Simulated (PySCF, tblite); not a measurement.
# C3H7BF2: bond homolysis, part 2 of 4

tblite 0.8.0 and PySCF 2.14.0. Atoms count from 0.

## 8. Optimising the geometry at PBE0-D3(BJ)/def2-SVP

This step treats C3H6BF2 radical, labelled `C[C](C)B(F)F` (the label fixes atoms and charge, not where charge and spin sit).

The job: settings as JSON, then the geometry in Å.

```
{"job": {"xc": "PBE0", "basis": "def2-SVP", "d3": "d3bj", "grid": 1, "kind": "geom"}, "charge": 0, "multiplicity": 2}
C     -0.082330    -1.322821     0.556738
C     -0.146180     0.061362     0.018679
C      0.900868     1.005300     0.490371
B     -1.220172     0.481244    -0.961271
F     -2.163699    -0.350271    -1.406755
F     -1.310188     1.715124    -1.460081
H     -0.183399    -1.314046     1.644573
H      0.887611    -1.775331     0.338984
H     -0.867114    -1.943864     0.135356
H      1.891396     0.650461     0.195327
H      0.904059     1.062907     1.581021
H      0.748617     1.999752     0.081567
```

Output:

```text
step   0  E = -341.94039329  max force = 0.014207
step   1  E = -341.94169672  max force = 0.004923
step   2  E = -341.94155416  max force = 0.006453
step   3  E = -341.94180415  max force = 0.001731
step   4  E = -341.94179986  max force = 0.001174
step   5  E = -341.94182024  max force = 0.000454
step   6  E = -341.94182093  max force = 0.000165
optimisation converged
```

Run time: 49 s. Hardware: 1 thread of Arm Neoverse V2, shared host.

Along the way: (the energy doesn't fall at every step)

```csv
step,energy from step 0 (eV),largest force component (eV/Å)
0,0.0000,0.7306
1,-0.0355,0.2532
2,-0.0316,0.3318
3,-0.0384,0.0890
4,-0.0383,0.0604
5,-0.0388,0.0233
6,-0.0388,0.0085
```

Close pairs (by a distance rule), those that changed most:

```csv
bond,before (Å),after (Å),change (Å)
C1–B3,1.513,1.530,+0.017
C0–H7,1.092,1.106,+0.014
C2–H9,1.093,1.106,+0.014
C2–H10,1.092,1.106,+0.014
C0–H6,1.093,1.106,+0.013
C0–H8,1.086,1.098,+0.013
C2–H11,1.086,1.098,+0.013
B3–F4,1.334,1.328,-0.006
```

The end geometry stands in the next job.

```csv
at the end point,value
point group (found at 0.08 Å tolerance),C2
"rotational constants (GHz, main isotopes)","4.712, 2.892, 1.833"
dipole moment (D),2.42
⟨S²⟩,0.754
```

## 9. Single point (C3H6BF2 radical, C[C](C)B(F)F): M06-2X/def2-TZVP

Geometry: PBE0-D3(BJ)/def2-SVP.

The job: settings as JSON, then the geometry in Å.

```
{"job": {"kind": "sp", "xc": "M06-2X", "basis": "def2-TZVP", "grid": 3}, "charge": 0, "multiplicity": 2}
C     -0.112028    -1.334356     0.544416
C     -0.141360     0.057591     0.019270
C      0.877997     1.016955     0.524351
B     -1.182798     0.487348    -1.016466
F     -2.094438    -0.357621    -1.484071
F     -1.222655     1.725572    -1.494834
H     -0.227266    -1.345064     1.644343
H      0.863487    -1.814554     0.341489
H     -0.900763    -1.963554     0.110249
H      1.899942     0.672902     0.276567
H      0.846008     1.088850     1.627235
H      0.748474     2.025233     0.108217
```

Output:

```text
coarse grid: 46152 points
cycle   1  E = -342.4999772120  dE =  6.741e-01  |g| = 4.133e-01  |ddm| = 1.781e+00
cycle   2  E = -342.5077282960  dE = -7.751e-03  |g| = 4.574e-01  |ddm| = 4.950e-01
cycle   3  E = -342.5648434231  dE = -5.712e-02  |g| = 2.970e-02  |ddm| = 2.073e-01
cycle   4  E = -342.5653909617  dE = -5.475e-04  |g| = 1.668e-02  |ddm| = 4.294e-02
cycle   5  E = -342.5655618433  dE = -1.709e-04  |g| = 5.212e-03  |ddm| = 1.609e-02
cycle   6  E = -342.5655888061  dE = -2.696e-05  |g| = 1.704e-03  |ddm| = 7.042e-03
cycle   7  E = -342.5655925782  dE = -3.772e-06  |g| = 5.156e-04  |ddm| = 3.002e-03
final grid: 143776 points
cycle   8  E = -342.5664831529  dE = -8.488e-06  |g| = 2.064e-03  |ddm| = 1.282e-02
cycle   9  E = -342.5664831284  dE =  2.456e-08  |g| = 2.170e-03  |ddm| = 1.890e-03
cycle  10  E = -342.5664843455  dE = -1.217e-06  |g| = 1.249e-04  |ddm| = 9.513e-04
cycle  11  E = -342.5664843538  dE = -8.253e-09  |g| = 7.098e-05  |ddm| = 1.855e-04
converged SCF energy = -342.5664843538
```

Wall time 47 s (1 thread of Arm Neoverse V2, shared host).

## 10. Relaxing the molecule with GFN2-xTB

This step treats C3H7BF radical, labelled `CC(C)[B]F` (the label fixes atoms and charge, not where charge and spin sit).

The job: settings as JSON, then the geometry in Å.

```
{"job": {"kind": "relax", "xc": "GFN2-xTB", "basis": "xTB"}, "charge": 0, "multiplicity": 2}
C      0.000600    -1.376000     0.420900
C      0.101100    -0.049100    -0.366000
C      0.959200     0.981000     0.407800
B     -1.267400     0.531100    -0.844400
F     -1.375100     1.752400    -1.264100
H     -0.553100    -1.221800     1.373800
H      0.975400    -1.784600     0.649800
H     -0.566100    -2.116700    -0.136800
H      0.645600    -0.276400    -1.300300
H      1.943400     0.606800     0.627400
H      0.470500     1.245200     1.362800
H      1.037800     1.911000    -0.174500
```

Output:

```text
step      E/eV     max force
  0    -432.71053    1.029
  1    -432.75228    0.398
  2    -432.75644    0.165
  3    -432.75921    0.160
  4    -432.76109    0.176
  5    -432.76301    0.105
  6    -432.76382    0.080
  7    -432.76445    0.077
  8    -432.76520    0.098
  9    -432.76613    0.092
 10    -432.76688    0.083
 11    -432.76739    0.056
 12    -432.76786    0.082
 13    -432.76843    0.096
 14    -432.76891    0.062
 15    -432.76918    0.036
 16    -432.76933    0.028
 17    -432.76945    0.041
 18    -432.76955    0.032
 19    -432.76960    0.016
 20    -432.76963    0.017
 21    -432.76966    0.020
 22    -432.76972    0.028
 23    -432.76979    0.026
 24    -432.76987    0.030
 25    -432.76994    0.025
 26    -432.77003    0.033
 27    -432.77016    0.046
 28    -432.77032    0.052
 29    -432.77048    0.044
 30    -432.77059    0.029
 31    -432.77067    0.025
 32    -432.77073    0.021
 33    -432.77077    0.018
 34    -432.77080    0.014
 35    -432.77082    0.012
 36    -432.77084    0.012
 37    -432.77085    0.012
 38    -432.77087    0.011
 39    -432.77090    0.017
 40    -432.77092    0.018
 41    -432.77094    0.012
 42    -432.77096    0.012
 43    -432.77097    0.012
 44    -432.77098    0.012
 45    -432.77100    0.011
 46    -432.77101    0.009
```

Step by step: (not every step is listed)

```csv
step,energy from step 0 (eV),largest force (eV/Å)
0,0.0000,1.0287
1,-0.0417,0.3979
2,-0.0459,0.1650
3,-0.0487,0.1602
4,-0.0506,0.1758
5,-0.0525,0.1054
6,-0.0533,0.0800
7,-0.0539,0.0766
8,-0.0547,0.0977
11,-0.0569,0.0562
14,-0.0584,0.0616
17,-0.0589,0.0411
20,-0.0591,0.0168
23,-0.0593,0.0263
26,-0.0595,0.0328
29,-0.0600,0.0437
32,-0.0602,0.0205
35,-0.0603,0.0124
38,-0.0603,0.0109
41,-0.0604,0.0120
42,-0.0604,0.0124
43,-0.0604,0.0119
44,-0.0605,0.0119
45,-0.0605,0.0115
46,-0.0605,0.0092
```

Close pairs (by a distance rule), those that changed most:

```csv
bond,before (Å),after (Å),change (Å)
C1–B3,1.562,1.594,+0.033
C0–H5,1.113,1.088,-0.025
B3–F4,1.296,1.317,+0.021
C2–H10,1.105,1.088,-0.017
C0–C1,1.546,1.530,-0.015
C2–H9,1.076,1.089,+0.014
C2–H11,1.100,1.087,-0.013
C1–C2,1.548,1.538,-0.010
```

The next job starts from the end point, and lists it.

## 11. Harmonic vibrations with GFN2-xTB

The job: settings as JSON, then the geometry in Å.

```
{"job": {"kind": "ir", "xc": "GFN2-xTB", "basis": "xTB"}, "charge": 0, "multiplicity": 2}
C      0.008961    -1.369097     0.430138
C      0.082068    -0.056649    -0.353736
C      0.924408     0.971049     0.419984
B     -1.312394     0.582940    -0.787322
F     -1.306581     1.760011    -1.377521
H     -0.491752    -1.214848     1.383153
H      1.007921    -1.753369     0.629352
H     -0.543722    -2.120433    -0.128255
H      0.601428    -0.263927    -1.301968
H      1.917506     0.569998     0.617724
H      0.454554     1.205208     1.373278
H      1.029513     1.892030    -0.148459
```

Output:

```text
mode    cm-1     km/mol
  1      69.7      1.10
  2     196.3      0.39
  3     204.2      0.05
  4     227.3      0.46
  5     335.8      1.84
  6     370.4      3.69
  7     440.4      8.11
  8     812.5     36.09
  9     942.1      6.88
 10     949.3     12.27
 11     981.4      4.24
 12    1001.5      2.08
 13    1122.9     12.23
 14    1176.1      8.05
 15    1236.6     11.37
 16    1258.1    158.50
 17    1292.7     52.07
 18    1402.8      0.48
 19    1419.8      1.46
 20    1495.7      0.15
 21    1500.0      2.45
 22    1506.8      4.94
 23    1509.1      3.56
 24    2864.3     36.29
 25    3006.6     27.13
 26    3018.7     52.17
 27    3027.2     15.29
 28    3036.5     55.93
 29    3039.6     28.24
 30    3042.4     35.78
ZPE 254.126  H(298)-E 273.963  G(298)-E 174.579 kJ/mol  S 333.34 J/(mol K)
```

Which atoms move in the most intense modes:

```csv
cm⁻¹,km/mol,atoms
812,36.1,"B3 51 %, C1 13 %, C2 11 %"
1258,158.5,"B3 43 %, H8 23 %, F4 20 %"
1293,52.1,"H8 38 %, C1 22 %, B3 19 %"
2864,36.3,H8 93 %
3019,52.2,H6 86 %
3036,55.9,"H5 63 %, H7 12 %, H10 11 %"
3040,28.2,H11 85 %
3042,35.8,"H7 76 %, H5 16 %"
```

## 12. Geometry optimisation at PBE0-D3(BJ)/def2-SVP

This step treats C3H7BF radical, labelled `CC(C)[B]F` (the label fixes atoms and charge, not where charge and spin sit).

The job, as its differences from that of step 11:

```diff
@@ -1,2 +1,2 @@
-{"job": {"kind": "ir", "xc": "GFN2-xTB", "basis": "xTB"}, "charge": 0, "multiplicity": 2}
+{"job": {"xc": "PBE0", "basis": "def2-SVP", "d3": "d3bj", "grid": 1, "kind": "geom"}, "charge": 0, "multiplicity": 2}
 C      0.008961    -1.369097     0.430138
```

Output:

```text
step   0  E = -242.75641980  max force = 0.013824
step   1  E = -242.75839794  max force = 0.002278
step   2  E = -242.75849864  max force = 0.001435
step   3  E = -242.75851327  max force = 0.000491
step   4  E = -242.75851584  max force = 0.000339
optimisation converged
```

It took 28 s on 1 thread of Arm Neoverse V2, shared host.

Relaxation path:

```csv
step,energy from step 0 (eV),largest force component (eV/Å)
0,0.0000,0.7109
1,-0.0538,0.1171
2,-0.0566,0.0738
3,-0.0570,0.0252
4,-0.0570,0.0174
```

Distances of close pairs at the start and the end, largest changes first:

```csv
bond,before (Å),after (Å),change (Å)
C1–B3,1.594,1.570,-0.024
C0–H5,1.088,1.102,+0.014
C2–H10,1.088,1.102,+0.014
C0–H7,1.087,1.100,+0.013
C1–H8,1.101,1.114,+0.013
C0–H6,1.089,1.102,+0.013
C2–H9,1.089,1.102,+0.013
C2–H11,1.087,1.100,+0.013
```

The next job starts from the end point, and lists it.

```csv
at the end point,value
point group (found at 0.08 Å tolerance),C1
"rotational constants (GHz, main isotopes)","8.382, 3.412, 2.604"
dipole moment (D),1.31
⟨S²⟩,0.752
```

## 13. Single point (C3H7BF radical): M06-2X/def2-TZVP

Geometry: PBE0-D3(BJ)/def2-SVP.

The job: settings as JSON, then the geometry in Å.

```
{"job": {"kind": "sp", "xc": "M06-2X", "basis": "def2-TZVP", "grid": 3}, "charge": 0, "multiplicity": 2}
C      0.002482    -1.390597     0.358995
C      0.138962    -0.049460    -0.356916
C      0.917611     0.991028     0.450522
B     -1.216235     0.516894    -0.910926
F     -1.406397     1.795752    -1.135588
H     -0.546535    -1.276817     1.307439
H      0.988997    -1.817486     0.599716
H     -0.546966    -2.121121    -0.253132
H      0.683687    -0.229942    -1.311456
H      1.925343     0.625730     0.704902
H      0.403390     1.218781     1.398098
H      1.027701     1.936473    -0.100625
```

Output:

```text
coarse grid: 43328 points
cycle   1  E = -243.1493351877  dE =  5.009e-01  |g| = 3.199e-01  |ddm| = 1.805e+00
cycle   2  E = -243.1576857389  dE = -8.351e-03  |g| = 3.574e-01  |ddm| = 4.359e-01
cycle   3  E = -243.1972972361  dE = -3.961e-02  |g| = 3.783e-02  |ddm| = 1.765e-01
cycle   4  E = -243.1983177163  dE = -1.020e-03  |g| = 2.059e-02  |ddm| = 7.373e-02
cycle   5  E = -243.1986293732  dE = -3.117e-04  |g| = 6.490e-03  |ddm| = 3.624e-02
cycle   6  E = -243.1986847874  dE = -5.541e-05  |g| = 2.332e-03  |ddm| = 1.985e-02
cycle   7  E = -243.1986923408  dE = -7.553e-06  |g| = 8.945e-04  |ddm| = 8.782e-03
final grid: 139320 points
cycle   8  E = -243.1996271444  dE = -8.643e-06  |g| = 1.941e-03  |ddm| = 1.078e-02
cycle   9  E = -243.1996273421  dE = -1.977e-07  |g| = 1.979e-03  |ddm| = 2.658e-03
cycle  10  E = -243.1996287706  dE = -1.428e-06  |g| = 1.772e-04  |ddm| = 1.174e-03
cycle  11  E = -243.1996288031  dE = -3.253e-08  |g| = 1.349e-04  |ddm| = 4.715e-04
cycle  12  E = -243.1996288143  dE = -1.122e-08  |g| = 2.968e-05  |ddm| = 1.824e-04
cycle  13  E = -243.1996288164  dE = -2.110e-09  |g| = 1.119e-05  |ddm| = 1.170e-04
converged SCF energy = -243.1996288164
```

It took 49 s on 1 thread of Arm Neoverse V2, shared host.

## 14. Geometry optimisation with GFN2-xTB

This step treats C₂H₄BF₂ radical, labelled `C[CH]B(F)F` (the label fixes atoms and charge, not where charge and spin sit).

The job: settings as JSON, then the geometry in Å.

```
{"job": {"kind": "relax", "xc": "GFN2-xTB", "basis": "xTB"}, "charge": 0, "multiplicity": 2}
C      0.128100    -0.063900    -0.348300
C      0.931000     0.997300     0.381600
B     -1.247500     0.508900    -0.820600
F     -2.378300    -0.188000    -0.861600
F     -1.375100     1.752400    -1.264100
H      0.625600    -0.271300    -1.307900
H      1.953200     0.615300     0.611100
H      0.488800     1.258200     1.374700
H      1.055200     1.910900    -0.175600
```

Output:

```text
step      E/eV     max force
  0    -462.94043    2.851
  1    -463.11279    1.904
  2    -463.22334    0.772
  3    -463.27785    0.663
  4    -463.31930    0.694
  5    -463.36489    0.820
  6    -463.42649    0.784
  7    -463.48989    0.817
  8    -463.56368    0.692
  9    -463.61325    0.651
 10    -463.64433    0.593
 11    -463.66260    0.847
 12    -463.68450    0.543
 13    -463.72000    0.594
 14    -463.74306    0.463
 15    -463.75619    0.357
 16    -463.76269    0.309
 17    -463.77393    0.381
 18    -463.78905    0.400
 19    -463.81016    0.387
 20    -463.82020    0.351
 21    -463.83938    0.436
 22    -463.86178    0.593
 23    -463.88373    0.442
 24    -463.89844    0.292
 25    -463.90625    0.271
 26    -463.91165    0.295
 27    -463.91401    0.466
 28    -463.91902    0.187
 29    -463.92115    0.108
 30    -463.92294    0.097
 31    -463.92353    0.088
 32    -463.92403    0.052
 33    -463.92431    0.038
 34    -463.92448    0.039
 35    -463.92460    0.033
 36    -463.92471    0.028
 37    -463.92487    0.045
 38    -463.92509    0.061
 39    -463.92533    0.059
 40    -463.92554    0.043
 41    -463.92574    0.049
 42    -463.92599    0.071
 43    -463.92625    0.063
 44    -463.92640    0.033
 45    -463.92646    0.016
 46    -463.92647    0.014
 47    -463.92650    0.015
 48    -463.92654    0.023
 49    -463.92660    0.028
 50    -463.92667    0.028
 51    -463.92675    0.035
 52    -463.92684    0.037
 53    -463.92702    0.057
 54    -463.92746    0.110
 55    -463.92843    0.200
 56    -463.92984    0.214
 57    -463.93431    0.313
 58    -463.93225    0.301
 59    -463.94065    0.155
 60    -463.94173    0.274
 61    -463.94469    0.164
 62    -463.94736    0.165
 63    -463.94949    0.175
 64    -463.95042    0.102
 65    -463.95137    0.076
 66    -463.95267    0.076
 67    -463.95365    0.077
 68    -463.95451    0.090
 69    -463.95494    0.139
 70    -463.95551    0.088
 71    -463.95588    0.069
 72    -463.95614    0.036
 73    -463.95626    0.031
 74    -463.95637    0.027
 75    -463.95642    0.017
 76    -463.95645    0.014
 77    -463.95647    0.008
```

The steps of the relaxation: (not every step is listed)

```csv
step,energy from step 0 (eV),largest force (eV/Å)
0,0.0000,2.8514
1,-0.1724,1.9041
2,-0.2829,0.7724
3,-0.3374,0.6626
4,-0.3789,0.6944
5,-0.4245,0.8199
6,-0.4861,0.7844
7,-0.5495,0.8171
8,-0.6232,0.6919
14,-0.8026,0.4632
20,-0.8798,0.3513
26,-0.9712,0.2951
32,-0.9836,0.0516
38,-0.9847,0.0607
44,-0.9860,0.0334
50,-0.9862,0.0284
56,-0.9894,0.2137
62,-1.0069,0.1650
68,-1.0141,0.0903
72,-1.0157,0.0362
73,-1.0158,0.0307
74,-1.0159,0.0269
75,-1.0160,0.0168
76,-1.0160,0.0142
77,-1.0160,0.0083
```

Distances of close pairs at the start and the end, largest changes first:

```csv
bond,before (Å),after (Å),change (Å)
C0–B2,1.563,1.512,-0.052
C0–C1,1.518,1.474,-0.043
C1–H7,1.118,1.094,-0.024
C1–H6,1.115,1.094,-0.022
C0–H5,1.101,1.081,-0.020
C1–H8,1.077,1.086,+0.009
B2–F4,1.326,1.332,+0.005
B2–F3,1.329,1.331,+0.002
```

The final coordinates are the input of the step that follows.

## 15. Infrared spectrum with GFN2-xTB

The job: settings as JSON, then the geometry in Å.

```
{"job": {"kind": "ir", "xc": "GFN2-xTB", "basis": "xTB"}, "charge": 0, "multiplicity": 2}
C      0.016124     0.165928    -0.286135
C      0.996527     1.075026     0.335096
B     -1.222919     0.617126    -1.025239
F     -2.088366    -0.231799    -1.573997
F     -1.546971     1.898763    -1.186199
H      0.229016    -0.889321    -0.186917
H      1.990132     0.909702    -0.090778
H      1.092082     0.858715     1.402850
H      0.715492     2.115601     0.200649
```

Output:

```text
mode    cm-1     km/mol
  1     108.5      2.80
  2     137.9      0.02
  3     164.5      1.01
  4     383.6     15.57
  5     439.8     53.06
  6     472.1      5.97
  7     659.6     54.42
  8     759.8      0.46
  9     935.1      3.59
 10     993.8     63.07
 11    1147.4    133.11
 12    1200.2    198.38
 13    1244.7    276.74
 14    1366.7     24.69
 15    1398.6    122.43
 16    1433.0      9.64
 17    1463.4     53.08
 18    2931.4      5.62
 19    2961.9      6.18
 20    3055.2      4.25
 21    3079.9     32.21
ZPE 157.531  H(298)-E 175.930  G(298)-E 78.588 kJ/mol  S 326.49 J/(mol K)
```

The strongest bands and the atoms that carry them (share of the mass-weighted mode):

```csv
cm⁻¹,km/mol,atoms
440,53.1,"B2 69 %, H5 20 %"
660,54.4,"H5 60 %, C0 22 %, B2 12 %"
994,63.1,"H5 32 %, H8 18 %, H7 14 %, H6 13 %"
1147,133.1,"C0 36 %, C1 25 %, B2 15 %, H8 15 %"
1200,198.4,"B2 40 %, H5 26 %, F3 14 %"
1245,276.7,"B2 54 %, H5 26 %, F4 13 %"
1399,122.4,"C0 36 %, B2 33 %"
1463,53.1,"H7 26 %, H6 26 %, H8 26 %"
```

(Part 2 of 4 ends here.)
